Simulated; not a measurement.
This script for a single point in a Gaussian basis of BH4NOSSi, SMILES N[Si]1(S)BO1 with the Python package of the program (0.2.0) holds a mistake.

`bh4nossi.py`
```python
"""Single point of BH4NOSSi."""

from pathlib import Path

import dft as az
import numpy as np
import pandas as pd

ECUT = "6-31G*"
FUNCTIONAL = "B3LYP"
DISPERSION = "d3bj"

GEOMETRY = """
N     0.38970    1.42980    1.08810
Si    0.19940    0.04040    0.01150
S     1.99330   -0.63750   -0.90580
B    -1.52910   -0.62430   -0.50760
O    -0.86430    0.39890   -1.24150
H     1.10120    1.28220    1.76010
H    -0.52050    1.53450    1.62620
H     1.45240   -1.79940   -1.36700
H    -2.13360   -1.67090   -0.48110
"""


def main() -> None:
    geometry = az.Crystal.molecule()
    for line in GEOMETRY.strip().splitlines():
        symbol, *xyz = line.split()
        geometry = geometry.atom(symbol, [float(v) for v in xyz])

    calc = geometry.calculation()
    calc = calc.basis(ECUT)
    calc = calc.functional(FUNCTIONAL, dispersion=DISPERSION)
    calc = calc.forces()
    calc = calc.orbitals()
    out = calc.run(threads=1, runs_dir="runs")
    report = out.report

    print("reference energy %16.6f eV" % report["reference_energy_ev"])
    print("total energy     %16.6f eV" % report["free_energy_ev"])
    print("occupied orbitals outside the frozen core (up, down):", report["n_occupied"], " frozen:", report["n_frozen"], " virtual:", report["n_virtual"])

    symbols = [site.symbol for site in geometry.cartesian_sites]
    forces = np.array(report["forces_ev_ang"])
    print("largest force", round(float(np.linalg.norm(forces, axis=1).max()), 4), "eV/A, rms", round(float(np.sqrt((forces ** 2).mean())), 4))

    charges = report["charge_distribution"]
    table = pd.DataFrame({"atom": symbols, "mulliken": charges["mulliken_charges_e"], "lowdin": charges["lowdin_charges_e"]})
    print(table.round(3).to_string())
    print("dipole (e A):", np.round(charges["dipole_moment_e_ang"], 4) + 0.0)

    lines = Path(report["orbitals_path"]).read_text().splitlines()
    field_of = lambda key: [line.split("=")[1].strip() for line in lines if line.startswith(key)]
    orbitals = [(27.211386 * float(e), s, float(n)) for e, s, n in zip(field_of("Ene="), field_of("Spin="), field_of("Occup="))]
    homo = max(e for e, _, n in orbitals if n > 0.5)
    lumo = min(e for e, _, n in orbitals if n < 0.5)
    print(f"HOMO {homo:.3f} eV, LUMO {lumo:.3f} eV, gap {lumo - homo:.3f} eV")


if __name__ == "__main__":
    main()
```

```console
$ python bh4nossi.py
Traceback (most recent call last):
  File "bh4nossi.py", line 62, in <module>
    main()
    ~~~~^^
  File "bh4nossi.py", line 33, in main
    calc = calc.basis(ECUT)
  ...
dft.errors.InputError: .basis: cutoff (an energy: a number in eV, or e.g. 30 * az.Ry) is a number, got '6-31G*'
```
(Library frames cut from the traceback.)

What is wrong, and how is it mended?

The fault: the basis name must go under gaussian=. Mended:

```diff
--- before
+++ after
@@ -8,3 +8,3 @@
 
-ECUT = "6-31G*"
+BASIS = "6-31G*"
 FUNCTIONAL = "B3LYP"
@@ -32,3 +32,3 @@
     calc = geometry.calculation()
-    calc = calc.basis(ECUT)
+    calc = calc.basis(gaussian=BASIS)
     calc = calc.functional(FUNCTIONAL, dispersion=DISPERSION)
```

With that change:

```console
$ python bh4nossi.py
reference energy    -22992.341501 eV
total energy        -22992.738156 eV
occupied orbitals outside the frozen core (up, down): [27, 27]  frozen: 0  virtual: [64, 64]
largest force 3.2894 eV/A, rms 1.1227
  atom  mulliken  lowdin
0    N    -0.838  -0.501
1   Si     0.465   0.059
2    S    -0.267  -0.029
3    B     0.276  -0.177
4    O    -0.436   0.007
5    H     0.334   0.235
6    H     0.324   0.251
7    H     0.119   0.104
8    H     0.022   0.051
dipole (e A): [-0.2714 -0.2727  0.4642]
HOMO -5.807 eV, LUMO -1.653 eV, gap 4.154 eV
```

Notes:
- Total energies depend on the basis set; only differences at equal settings carry meaning.
- The geometry is a force-field or estimated start, not a minimum of this method, and the basis set is short of its limit.
- The Löwdin charges here are taken after orthogonalising the functions within each atom; they differ from plain Löwdin charges, and their signs can be unphysical.
- Total less reference energy is the dispersion correction.
- b3lyp holds the VWN-RPA fit, as in Gaussian; the form of ORCA and Turbomole is b3lyp5.
- Levels such as HOMO and LUMO are orbital energies: with these approximate functionals they aren't the ionisation energy and electron affinity, and their gap isn't the fundamental gap.
- It ran for 4.2 s on 1 thread of Arm Neoverse V2, on a shared host, peak memory 0.29 GiB.

(A comment or docstring line of the script was reworded after the run, the code is as it ran; lines on the test bed's own set-up are left out of the output.)
